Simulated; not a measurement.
# TiMo: a trial structure relaxed

Where does TiMo go from the start given, hexagonal BN type (P6_3/mmc, No. 194)?

Method: DFT PBE, scalar-relativistic, plane waves, PAW.

**1. Starting point**

Symmetry: P6_3/mmc, No. 194, hexagonal system. The conventional cell has a = 3.179 Å, b = 3.179 Å, c = 8.457 Å, α = 90.00°, β = 90.00°, γ = 120.00°. Around Ti (site symmetry -6m2) lie 3 Mo at 1.84 Å. Mo (site symmetry -6m2) has 3 Ti at 1.84 Å as nearest neighbours.

Structure file:

```
CELL_PARAMETERS angstrom
3.17919 0.00000 0.00000
-1.58960 2.75326 0.00000
0.00000 0.00000 8.45739
ATOMIC_POSITIONS crystal
Ti 0.33333 0.66667 0.25000
Ti 0.66667 0.33333 0.75000
Mo 0.33333 0.66667 0.75000
Mo 0.66667 0.33333 0.25000
```

**2. A first look at the start**

Input file input.yaml:

```yaml
crystal:
  lattice:
    - [3.1791927307, 0.0, 0.0]
    - [-1.5895963654, 2.7532616684, 0.0]
    - [0.0, 0.0, 8.4573916845]
  atoms:
    - { symbol: Ti, position: [0.3333333333, 0.6666666667, 0.25] }
    - { symbol: Ti, position: [0.6666666667, 0.3333333333, 0.75] }
    - { symbol: Mo, position: [0.3333333333, 0.6666666667, 0.75] }
    - { symbol: Mo, position: [0.6666666667, 0.3333333333, 0.25] }
basis:
  ecutwfc: 420
kpoints:
  mp_grid: { grid: [6, 6, 2] }
hamiltonian:
  xc: pbe
scf:
  occupations: { method: gaussian, width: 0.1 }
  lower_state_search: "off"
output:
  forces: true
  stress: true
  eigenvalues: true
```

Command:

```
$ dft run input.yaml --threads 1 --pin off --max-ram 2560MiB --backend cpu --events-out ev --progress --plain --runs-dir out
```

Log, shortened:

```text
Warning: RAYON_NUM_THREADS=1 ignored (pool sized by the plan → 1); use --threads N
[...]
Pseudopotentials: kind: paw
Pseudopotential: Ti, paw, valence charge 12, recommended cutoff 420 eV (normal), Ti.paw
Pseudopotential: Mo, paw, valence charge 14, recommended cutoff 420 eV (normal), Mo.paw
Functional definition: PBE
[...]
Crystal: 4 atoms, lattice volume = 74.029 Å³
Basis set: ecut = 420 eV, 1445 PW (Γ), exchange–correlation on 48×48×120 points (8 copies of the dense FFT grid, shifted against one another)
Bands: 32, of which v1, the nominal top of the filled ones, is band 26 counted from 1 (25 counted from 0)
Symmetry: 24 space group operations
Space group: P63/mmc (ITA 194), of the structure as read, at distance tolerance 4.2e-5 Å
[...]
SCF converged after 10 iterations
Free energy (F): -14887.803872 eV
[...]
E sigma→0 (E₀):  -14887.779559 eV
Entropy (-TS):   -0.048626 eV (-12.157 meV/atom)
Fermi energy:    13.580939 eV
[...]
--- Forces (eV/Å), atoms counted from 1 ---
  atom   1  Ti    -0.00000000     0.00000000     0.00000000
  atom   2  Ti     0.00000000     0.00000000     0.00000000
  atom   3  Mo     0.00000000     0.00000000     0.00000000
  atom   4  Mo     0.00000000    -0.00000000     0.00000000
[...]
--- Stress (GPa, compression-positive) ---
      152.030884       0.000000       0.000000
        0.000000     152.030884       0.000000
        0.000000       0.000000     -10.849377
  P = ⅓ Tr σ = 97.7375 GPa (977.375 kbar)
--- Band table (eV; the first three rows and the last of 14) ---
[...]
```

Wall time 2.5 s (1 thread of Intel Xeon Platinum 8375C at 2.90GHz (Ice Lake), shared host); peak memory 0.41 GiB.

Read-out: pressure 97.7 GPa, largest force 0.00 eV/Å, gap on this mesh none (metal). With stress or forces this large, a rough relaxation on a coarse mesh goes ahead of the careful one.

[end of part 1 of 4]
